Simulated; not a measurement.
**Cs started on a Ca site in perovskite CsCaF3, 135 atoms, charge 0**

Aim: let the atoms about the defect relax, then read the frontier levels and the spin by PBEsol and HSE06.

Program: an electronic-structure code, PAW, plane waves. These are calculated values, not measurements.

## 1. The system as built

135 atoms (28 Cs, 26 Ca, 81 F); a = 13.483 Å, b = 13.483 Å, c = 13.483 Å, α = 90.00°, β = 90.00°, γ = 90.00°. All atoms were shaken off their sites by about 0.02 Å along each axis. Defect site 1: (0.500, 0.500, 0.500). Starting moments add up to 1 μB.

The runs, in order: (2) PBEsol relaxation at the single k point (¼, ¼, ¼), on 1 × NVIDIA H100 80GB HBM3 with 11 threads of AMD EPYC 7R13; (3) HSE06 single point at the single k point (¼, ¼, ¼), on 1 × NVIDIA H100 80GB HBM3 with 11 threads of AMD EPYC 7R13.

## 2. PBEsol relaxation in the fixed cell

in.yaml

```yaml
crystal:
  lattice:
    - [13.483242, 0.000000, 0.000000]
    - [0.000000, 13.483242, 0.000000]
    - [0.000000, 0.000000, 13.483242]
  atoms:
    - { symbol: Cs, position: [0.000603, 0.000167, 0.001245] }
    - { symbol: Cs, position: [0.002519, 0.998976, 0.333978] }
    - { symbol: Cs, position: [0.997941, 0.001403, 0.666571] }
    - { symbol: Cs, position: [0.000445, 0.335719, 0.000097] }
    - { symbol: Cs, position: [0.999683, 0.337212, 0.333165] }
    - { symbol: Cs, position: [0.001858, 0.332924, 0.667909] }
    - { symbol: Cs, position: [0.000679, 0.664024, 0.999152] }
    - { symbol: Cs, position: [0.999748, 0.668242, 0.332118] }
    - { symbol: Cs, position: [0.001415, 0.664177, 0.666385] }
    - { symbol: Cs, position: [0.332869, 0.000099, 0.002699] }
    - { symbol: Cs, position: [0.331391, 0.999706, 0.331818] }
    - { symbol: Cs, position: [0.335337, 0.998999, 0.667160] }
    - { symbol: Cs, position: [0.333974, 0.331261, 0.001980] }
    - { symbol: Cs, position: [0.330673, 0.334420, 0.331859] }
    - { symbol: Cs, position: [0.332326, 0.335304, 0.668111] }
    - { symbol: Cs, position: [0.335462, 0.666228, 0.998599] }
    - { symbol: Cs, position: [0.334554, 0.670166, 0.333072] }
    - { symbol: Cs, position: [0.332184, 0.668115, 0.666542] }
    - { symbol: Cs, position: [0.666223, 0.999896, 0.997197] }
    - { symbol: Cs, position: [0.668688, 0.000804, 0.334628] }
    - { symbol: Cs, position: [0.666427, 0.000892, 0.668720] }
    - { symbol: Cs, position: [0.665643, 0.332355, 0.002647] }
    - { symbol: Cs, position: [0.666675, 0.333573, 0.333181] }
    - { symbol: Cs, position: [0.665909, 0.331546, 0.666221] }
    - { symbol: Cs, position: [0.668124, 0.668918, 0.997464] }
    - { symbol: Cs, position: [0.665158, 0.667212, 0.334471] }
    - { symbol: Cs, position: [0.665890, 0.669019, 0.664927] }
    - { symbol: Cs, position: [0.498143, 0.500760, 0.502480], spin: 0.143 }
    - { symbol: Ca, position: [0.165268, 0.167823, 0.166826] }
    - { symbol: Ca, position: [0.165415, 0.166645, 0.502275] }
    - { symbol: Ca, position: [0.165446, 0.167759, 0.831167] }
    - { symbol: Ca, position: [0.165371, 0.499026, 0.165734] }
    - { symbol: Ca, position: [0.166462, 0.499269, 0.499438] }
    - { symbol: Ca, position: [0.164952, 0.499220, 0.833199] }
    - { symbol: Ca, position: [0.167947, 0.833680, 0.167199] }
    - { symbol: Ca, position: [0.166486, 0.832942, 0.499766] }
    - { symbol: Ca, position: [0.166060, 0.834976, 0.834811] }
    - { symbol: Ca, position: [0.499881, 0.167443, 0.167980] }
    - { symbol: Ca, position: [0.501736, 0.167651, 0.499896] }
    - { symbol: Ca, position: [0.498223, 0.165091, 0.832514] }
    - { symbol: Ca, position: [0.501972, 0.501001, 0.167475] }
    - { symbol: Ca, position: [0.499862, 0.498509, 0.832764] }
    - { symbol: Ca, position: [0.500044, 0.830885, 0.165234] }
    - { symbol: Ca, position: [0.498192, 0.833777, 0.502816] }
    - { symbol: Ca, position: [0.498012, 0.832923, 0.835309] }
    - { symbol: Ca, position: [0.833817, 0.162193, 0.164360] }
    - { symbol: Ca, position: [0.832158, 0.168724, 0.497951] }
    - { symbol: Ca, position: [0.832316, 0.167198, 0.834644] }
    - { symbol: Ca, position: [0.834031, 0.495082, 0.166758] }
    - { symbol: Ca, position: [0.834616, 0.498863, 0.501146] }
    - { symbol: Ca, position: [0.833782, 0.498542, 0.833797] }
    - { symbol: Ca, position: [0.829901, 0.832139, 0.164807] }
    - { symbol: Ca, position: [0.833724, 0.833991, 0.496445] }
    - { symbol: Ca, position: [0.835217, 0.832351, 0.830354] }
    - { symbol: F, position: [0.165967, 0.166663, 0.998316] }
    - { symbol: F, position: [0.164984, 0.166334, 0.331653] }
    - { symbol: F, position: [0.165809, 0.167505, 0.665402] }
    - { symbol: F, position: [0.165528, 0.501532, 0.000586] }
    - { symbol: F, position: [0.165560, 0.499278, 0.332555] }
    - { symbol: F, position: [0.166769, 0.496166, 0.667102] }
    - { symbol: F, position: [0.166742, 0.832949, 0.999379] }
    - { symbol: F, position: [0.167358, 0.832677, 0.332303] }
    - { symbol: F, position: [0.167518, 0.832206, 0.665255] }
    - { symbol: F, position: [0.499204, 0.165870, 0.000781] }
    - { symbol: F, position: [0.497334, 0.166364, 0.333524] }
    - { symbol: F, position: [0.501743, 0.166469, 0.667584] }
    - { symbol: F, position: [0.500254, 0.496418, 0.999460] }
    - { symbol: F, position: [0.503824, 0.502034, 0.333661], spin: 0.143 }
    - { symbol: F, position: [0.499902, 0.498836, 0.667086], spin: 0.143 }
    - { symbol: F, position: [0.497283, 0.831357, 0.002227] }
    - { symbol: F, position: [0.499038, 0.833819, 0.333112] }
    - { symbol: F, position: [0.502131, 0.834319, 0.667816] }
    - { symbol: F, position: [0.835492, 0.164664, 0.002292] }
    - { symbol: F, position: [0.832978, 0.167746, 0.331587] }
    - { symbol: F, position: [0.834233, 0.166071, 0.668099] }
    - { symbol: F, position: [0.833273, 0.498047, 0.999276] }
    - { symbol: F, position: [0.835967, 0.498343, 0.331300] }
    - { symbol: F, position: [0.833056, 0.497064, 0.665522] }
    - { symbol: F, position: [0.834504, 0.836968, 0.999120] }
    - { symbol: F, position: [0.832037, 0.833868, 0.333780] }
    - { symbol: F, position: [0.835332, 0.835365, 0.666484] }
    - { symbol: F, position: [0.999616, 0.165846, 0.168866] }
    - { symbol: F, position: [0.998395, 0.167007, 0.499598] }
    - { symbol: F, position: [0.001033, 0.167916, 0.832949] }
    - { symbol: F, position: [0.000218, 0.498923, 0.166874] }
    - { symbol: F, position: [0.003858, 0.499276, 0.498781] }
    - { symbol: F, position: [0.998179, 0.500036, 0.832358] }
    - { symbol: F, position: [0.999341, 0.831176, 0.167153] }
    - { symbol: F, position: [0.000930, 0.832011, 0.501043] }
    - { symbol: F, position: [0.002064, 0.832998, 0.835163] }
    - { symbol: F, position: [0.332169, 0.166002, 0.167694] }
    - { symbol: F, position: [0.333083, 0.167579, 0.501071] }
    - { symbol: F, position: [0.335581, 0.166371, 0.832223] }
    - { symbol: F, position: [0.332693, 0.497582, 0.167082] }
    - { symbol: F, position: [0.331806, 0.504177, 0.499346], spin: 0.143 }
    - { symbol: F, position: [0.330655, 0.501308, 0.833263] }
    - { symbol: F, position: [0.333850, 0.832944, 0.164471] }
    - { symbol: F, position: [0.333019, 0.834407, 0.499033] }
    - { symbol: F, position: [0.333220, 0.835989, 0.832838] }
    - { symbol: F, position: [0.667170, 0.168421, 0.165732] }
    - { symbol: F, position: [0.665243, 0.166354, 0.500962] }
    - { symbol: F, position: [0.666092, 0.167247, 0.834918] }
    - { symbol: F, position: [0.666342, 0.501960, 0.167834] }
    - { symbol: F, position: [0.664896, 0.498723, 0.497455], spin: 0.143 }
    - { symbol: F, position: [0.667423, 0.499291, 0.832718] }
    - { symbol: F, position: [0.666310, 0.836505, 0.166355] }
    - { symbol: F, position: [0.665283, 0.831855, 0.498840] }
    - { symbol: F, position: [0.665947, 0.836162, 0.833295] }
    - { symbol: F, position: [0.165822, 0.000596, 0.166307] }
    - { symbol: F, position: [0.165342, 0.999522, 0.500696] }
    - { symbol: F, position: [0.164242, 0.000026, 0.832120] }
    - { symbol: F, position: [0.165685, 0.335930, 0.166384] }
    - { symbol: F, position: [0.168186, 0.334314, 0.500482] }
    - { symbol: F, position: [0.168427, 0.333901, 0.832826] }
    - { symbol: F, position: [0.167634, 0.668646, 0.164428] }
    - { symbol: F, position: [0.166594, 0.665722, 0.502741] }
    - { symbol: F, position: [0.167422, 0.667801, 0.836566] }
    - { symbol: F, position: [0.499692, 0.999614, 0.167973] }
    - { symbol: F, position: [0.500594, 0.999216, 0.498844] }
    - { symbol: F, position: [0.499581, 0.001101, 0.836443] }
    - { symbol: F, position: [0.498443, 0.332830, 0.168275] }
    - { symbol: F, position: [0.499621, 0.332923, 0.497427], spin: 0.143 }
    - { symbol: F, position: [0.499601, 0.332735, 0.834072] }
    - { symbol: F, position: [0.501790, 0.665816, 0.167040] }
    - { symbol: F, position: [0.499395, 0.669362, 0.501457], spin: 0.143 }
    - { symbol: F, position: [0.503812, 0.666614, 0.836189] }
    - { symbol: F, position: [0.832744, 0.999299, 0.165423] }
    - { symbol: F, position: [0.833017, 0.999265, 0.500089] }
    - { symbol: F, position: [0.831909, 0.998189, 0.834108] }
    - { symbol: F, position: [0.831178, 0.334138, 0.165161] }
    - { symbol: F, position: [0.833827, 0.332413, 0.501034] }
    - { symbol: F, position: [0.834201, 0.332770, 0.832774] }
    - { symbol: F, position: [0.833394, 0.667564, 0.168990] }
    - { symbol: F, position: [0.835635, 0.667526, 0.500176] }
    - { symbol: F, position: [0.831959, 0.664735, 0.833293] }
  symmetry: { detect: false }
kpoints:
  mp_grid: { grid: [1, 1, 1], shift: [0.25, 0.25, 0.25] }
hamiltonian:
  xc: pbesol
magnetization:
  spin_polarized: true
scf:
  occupations: { method: fermi_dirac, width: 0.01 }
relax:
  f_tol: 0.03
  max_steps: 80
  escape_saddle: false
  adjacent_minimum: "off"
output:
  forces: true
  eigenvalues: true
  populations: true
```

Command:

```
$ dft run in.yaml --threads 11 --pin off --max-ram 112100MiB --runs-dir r --events-out ev --progress --plain --backend cuda --devices 0, --max-vram 75GiB
```

What it wrote:

```text
Pseudopotentials: kind: paw
Functional definition: PBEsol
  exchange = pbesol_x
  correlation = pbesol_c
Crystal: 135 atoms, lattice volume = 2451.224 Å³
Basis set: ecut = 420 eV, 47937 PW (Γ), exchange–correlation on 192×192×192 points (8 copies of the dense FFT grid, shifted against one another)
Bands: 676, of which v1, the nominal top of the filled ones, is band 540 counted from 1 (539 counted from 0)
Symmetry: 1 space group operations
k-points: 1
Non-local potential: Cs, projectors of the file, l = 0: 3, l = 1: 2, l = 2: 2, l = 3: 2
Non-local potential: Ca, projectors of the file, l = 0: 3, l = 1: 2, l = 2: 2
Non-local potential: F, projectors of the file, l = 0: 2, l = 1: 2, l = 2: 1
PAW form: soft (Blöchl's): semilocal exchange-correlation on the pseudo side does not see the compensation charge
PAW frozen core: Cs, regenerated for the run's functional, and the local potential with it (the file was generated under x = pbe(κ = 0.804, μ = 0.2195149727645171), c = pbe(β = 0.06672455060314922))
PAW frozen core: Ca, regenerated for the run's functional, and the local potential with it (the file was generated under x = pbe(κ = 0.804, μ = 0.2195149727645171), c = pbe(β = 0.06672455060314922))
PAW frozen core: F, regenerated for the run's functional, and the local potential with it (the file was generated under x = pbe(κ = 0.804, μ = 0.2195149727645171), c = pbe(β = 0.06672455060314922))
PAW one-centre angular grid: Cs, 194 points (default); XC on 64 Gauss nodes
PAW one-centre angular grid: Ca, 110 points (default); XC on 64 Gauss nodes
PAW one-centre angular grid: F, 110 points (default); XC on 64 Gauss nodes
Initial density: superposition of atomic densities (chi_scale 0.1, normalization cell, long waves kept (reshape's long-wave potential 0.04 eV rms))
Starting moments: Σ|m| = 1.001 μB on 7 of 135 sites
Initial wavefunctions: pseudopotential atomic-orbital guess
Functional: x = pbesol(κ = 0.804, μ = 0.12345679012345678), c = pbesol(β = 0.046)
SCF iter   1: F=—  HF=-268288.337523 eV  |F-HF|=—  |Δ(HF+E_count)|=         —  Δρ=9.27e-2 (↑9.26e-2 ↓9.27e-2)  dr2=7.54e2  dr2_m=1.46e-1  M=1.000 μB ∫|m|=1.108 μB  β_m=0.30  ethr=3.10e-3  ⟨swp⟩=11.0  Hψ=7710  notcnv=0  defer=81
preconditioner: auto → Resta (q_TF=auto, 2.380 Å⁻¹)  ε∞=4.8  [insulator: Δε(μ)=0.052 eV  Ē_g=10.922 eV  σ=0.010 eV  W_gap=0.86  n_scr=586 (ndim 8)  ℏωp=21.4 eV  f_vac=0.000  D(μ)=12.95/eV (n_scr^D=32)  ε∞_Penn≈4.8]
spin=Collinear: Resta preconditioning applied to the charge; magnetization (m = ρ↑ − ρ↓) channel mixes plain (no charge-response kernel on spin).
[... 19 lines of SCF cycles left out ...]
SCF iter  19: F=—  HF=-268108.109693 eV  |F-HF|=—  |Δ(HF+E_count)|=   1.13e-4  Δρ=2.97e-4 (↑1.77e-5 ↓2.97e-4)  dr2=1.85e-3  dr2_m=4.87e-4  M=1.000 μB ∫|m|=1.062 μB  β_m=0.76  ethr=4.20e-7  ⟨swp⟩=2.0  Hψ=1608  notcnv=0  defer=260
SCF iter  20: F=—  HF=-268108.109659 eV  |F-HF|=—  |Δ(HF+E_count)|=   3.47e-5  Δρ=1.33e-4 (↑1.08e-5 ↓1.33e-4)  dr2=3.92e-4  dr2_m=9.21e-5  M=1.000 μB ∫|m|=1.062 μB  β_m=0.70  ethr=1.71e-7  ⟨swp⟩=2.0  Hψ=1607  notcnv=0  defer=260
[... from here the SCF cycle lines were not kept, up to the last twenty ...]
relax step   1: F+E_penalty+E_count = -268108.10964923 eV  Δ(F+E_penalty+E_count) = +0.000e0 eV  max|allowed force component| = 3.467e0 eV/Å  Δτ_max = 0.0000 Å  (25 SCF iters, dr2 threshold 2.25e-5 eV, accepted)
[... from here on, the SCF cycles and remarks between the steps are left out, and one step in 2 is shown ...]
relax step   2: F+E_penalty+E_count = -268110.20270001 eV  Δ(F+E_penalty+E_count) = -2.093e0 eV  max|allowed force component| = 4.489e-1 eV/Å  Δτ_max = 0.1970 Å  (14 SCF iters, dr2 threshold 1.00e-4 eV, accepted)
relax step   4: F+E_penalty+E_count = -268110.55368413 eV  Δ(F+E_penalty+E_count) = -4.706e-2 eV  max|allowed force component| = 1.240e-1 eV/Å  Δτ_max = 0.0648 Å  (11 SCF iters, dr2 threshold 1.73e-6 eV, accepted)
relax step   6: F+E_penalty+E_count = -268110.58123530 eV  Δ(F+E_penalty+E_count) = -9.045e-3 eV  max|allowed force component| = 4.032e-2 eV/Å  Δτ_max = 0.0866 Å  (11 SCF iters, accepted)
relax step   8: F+E_penalty+E_count = -268110.59674587 eV  Δ(F+E_penalty+E_count) = -1.231e-2 eV  max|allowed force component| = 6.060e-2 eV/Å  Δτ_max = 0.0916 Å  (10 SCF iters, dr2 threshold 1.76e-6 eV, accepted)
relax step  10: F+E_penalty+E_count = -268110.59378191 eV  Δ(F+E_penalty+E_count) = +5.233e-3 eV  max|allowed force component| = 1.830e-1 eV/Å  Δτ_max = 0.1308 Å  (9 SCF iters, dr2 threshold 2.88e-5 eV, rejected (line search))
relax step  12: F+E_penalty+E_count = -268110.61165188 eV  Δ(F+E_penalty+E_count) = -6.412e-4 eV  max|allowed force component| = 4.963e-3 eV/Å  Δτ_max = 0.0149 Å  (10 SCF iters, accepted)
SCF converged after 10 iterations
Magnetization: 1.0000 μB (540.0000 up, 539.0000 down)
Absolute magnetization: 1.0939 μB (∫|ρ↑−ρ↓|, with the PAW one-centre terms)
Spin contamination: 0.0009 ħ² per cell (⟨S²⟩ above its minimum at these occupations)
Per-site moments (μB) at R_I (Å): [(5.657022994027598e-7, 1.302034247140506), (-9.457983996094245e-7, 1.2912537274730052), (8.271452572254882e-7, 1.2869454823604523), (2.2113221665038627e-6, 1.2849310688022666), (-1.3566277163794975e-6, 1.2960498282188986), (-4.340254660311237e-7, 1.2834749689249643), (3.7090801688686815e-7, 1.2967981237001034), (8.64618669569942e-5, 1.2605519439777066), (4.871580 [...]
Free energy (F): -268110.611652 eV
Harris-Foulkes:  -268110.611652 eV  (|F-HF|=4.83e-9)
Internal energy: -268110.611652 eV  (E = F + TS)
E sigma→0 (E₀):  -268110.611652 eV
Fermi energy:    3.443438 eV
--- Per-component energies (eV) ---
  E_band       = -6491.116519
  E_kinetic    = 28015.147454
  E_local      = -76774.794194  (includes V_loc(G=0)·N_el)
  E_nonlocal   = 8527.284120
  E_hartree    = 28824.128950
  E_xc         = -14822.244746
  E_vxc        = -16287.955974  (∫ρ·V_xc dr)
  E_paw        = -176977.182312  (= ΣΔE_a)
  E_vpaw       = -7619.219800  (= ΣTr[D̂ρ^β])
  E_aug_tail   = 0.164759  (compensation charges beyond the density's cutoff)
  E_ewald      = -64913.678670
  E_core_change = 10.562988  (= ΣΔE_core)
  E_smearing   = -0.000000  (= −TS)
  E_closure    = -0.000000  (closes the sum)
  Σ components = -268110.611652   (vs F -268110.611652, Δ=0.00e0)
--- Forces (eV/Å), atoms counted from 1 ---
  atom   1  Cs    -0.00002105     0.00011965     0.00002749
  atom   2  Cs    -0.00004495     0.00018969     0.00015866
[... 12 atoms left out ...]
  atom  15  Cs     0.00467975     0.00320096    -0.00496311
[... 2 atoms left out ...]
  atom  18  Cs    -0.00155924     0.00351313     0.00215664
[... 7 atoms left out ...]
  atom  26  Cs     0.00146406     0.00298952    -0.00159733
  atom  27  Cs     0.00138966     0.00209940     0.00165627
  atom  28  Cs    -0.00133393    -0.00219033    -0.00031459
[... 21 atoms left out ...]
  atom  50  Ca    -0.00457997     0.00018993    -0.00026857
[... 17 atoms left out ...]
  atom  68  F      0.00132546    -0.00079776    -0.00071187
  atom  69  F      0.00255095    -0.00357965     0.00340022
[... 25 atoms left out ...]
  atom  95  F     -0.00418981    -0.00232007    -0.00229184
[... 8 atoms left out ...]
  atom 104  F      0.00255322    -0.00117631     0.00016243
[... 14 atoms left out ...]
  atom 119  F     -0.00008125    -0.00372366     0.00025826
[... 2 atoms left out ...]
  atom 122  F     -0.00372101     0.00278137     0.00351813
[... 2 atoms left out ...]
  atom 125  F      0.00109669    -0.00133848    -0.00157798
[... 10 atoms left out ...]
  max |Σ_I F_I| component: 5.34e-5 eV/Å
--- Band table (eV) ---
[... 2 lines left out ...]
--- Relaxed structure (12 steps of the walk, 11 accepted, 0 SCFs on fresh bases) ---
  F+E_penalty+E_count = -268110.61165188 eV   max|allowed force component| = 4.963e-3 eV/Å
  atoms:
    - { symbol: Cs, position: [-0.0007150556505072169, -0.0008024302002148157, 0.0006880534983978266] }
    - { symbol: Cs, position: [0.0003502881732272864, 0.9996792754459634, 0.3336286732683729] }
[... 23 atoms left out ...]
    - { symbol: Cs, position: [0.6643849040028619, 0.6620117834088364, 0.3354605991645995] }
    - { symbol: Cs, position: [0.6660883621368309, 0.6675336472484437, 0.6648445078075259] }
    - { symbol: Cs, position: [0.4900894928385404, 0.48283039333438244, 0.5106293529895134] }
[... 39 atoms left out ...]
    - { symbol: F, position: [0.5046279940723567, 0.4950131719929615, 0.32106235889769114] }
    - { symbol: F, position: [0.486332806949801, 0.5382020453119131, 0.6854933353904222] }
[... 25 atoms left out ...]
    - { symbol: F, position: [0.3147413751721651, 0.5372126761907973, 0.5133367846864262] }
[... 8 atoms left out ...]
    - { symbol: F, position: [0.679107112275276, 0.49510100354604525, 0.4935596411332301] }
[... 17 atoms left out ...]
    - { symbol: F, position: [0.5287621980647794, 0.3118830225215899, 0.47233230402982385] }
[... 2 atoms left out ...]
    - { symbol: F, position: [0.504481014904295, 0.6741373953935065, 0.49544403378600493] }
[... 10 atoms left out; the next input holds them all, rounded ...]
--- Löwdin populations: 135 sites ---
  site symbol       q [e]    m [muB]
     0     Cs      8.1102    -0.0000
     1     Cs      8.1109    -0.0000
[... 23 atoms left out ...]
    25     Cs      8.1108    -0.0002
    26     Cs      8.1094    -0.0003
    27     Cs      7.8544     0.2633
[... 39 atoms left out ...]
    67      F      7.7164     0.0797
    68      F      7.6818     0.1316
[... 25 atoms left out ...]
    94      F      7.6831     0.1297
[... 8 atoms left out ...]
   103      F      7.7155     0.0809
[... 17 atoms left out ...]
   121      F      7.6537     0.1718
[... 2 atoms left out ...]
   124      F      7.7042     0.0959
[... 10 atoms left out ...]
  spilling = 0.008192 (of n_electrons = 1079.000000)
```

It took 45 s on 1 × NVIDIA H100 80GB HBM3 with 11 threads of AMD EPYC 7R13, shared host; peak host memory 2.2 GiB.

The walk:

```
accepted step  energy change (eV)  largest force component (eV/Å)  SCF cycles
            1               0.000                           3.467          25
            2              -2.093                           0.449          14
            3              -2.397                           0.166          10
            4              -2.444                           0.124          11
            5              -2.463                           0.056           9
            6              -2.472                           0.040          11
            7              -2.475                           0.058          10
            8              -2.487                           0.061          10
            9              -2.489                           0.170          10
           10              -2.501                           0.033          11
           11              -2.502                           0.005          10
```

Largest shifts, less the median shift:

```
atom  shift (Å)      dx      dy      dz
 F69      0.615  -0.186   0.531   0.249
F122      0.589   0.390  -0.283  -0.338
 F95      0.537  -0.233   0.446   0.189
Cs28      0.288  -0.111  -0.241   0.110
F116      0.226  -0.219   0.051  -0.025
F104      0.202   0.189  -0.049  -0.052
F126      0.198  -0.065   0.039   0.183
 F68      0.194   0.008  -0.094  -0.169
```

Distances from the placed atom Cs28:

```
atom  before (Å)  after (Å)  own shift (Å)
F122       2.264      2.419          0.591
 F69       2.220      2.474          0.614
 F95       2.244      2.476          0.536
F104       2.250      2.564          0.205
 F68       2.278      2.569          0.195
F125       2.273      2.595          0.124
Cs15       3.868      3.755          0.155
```

Spacing of the frontier levels at the single k point (¼, ¼, ¼): 0.40 eV (3.239 to 3.643 eV).

Largest Löwdin moments: Cs28 +0.26, F122 +0.17, F69 +0.13, F95 +0.13, F125 +0.10, F104 +0.08.

(Part 1 of 2 ends here.)
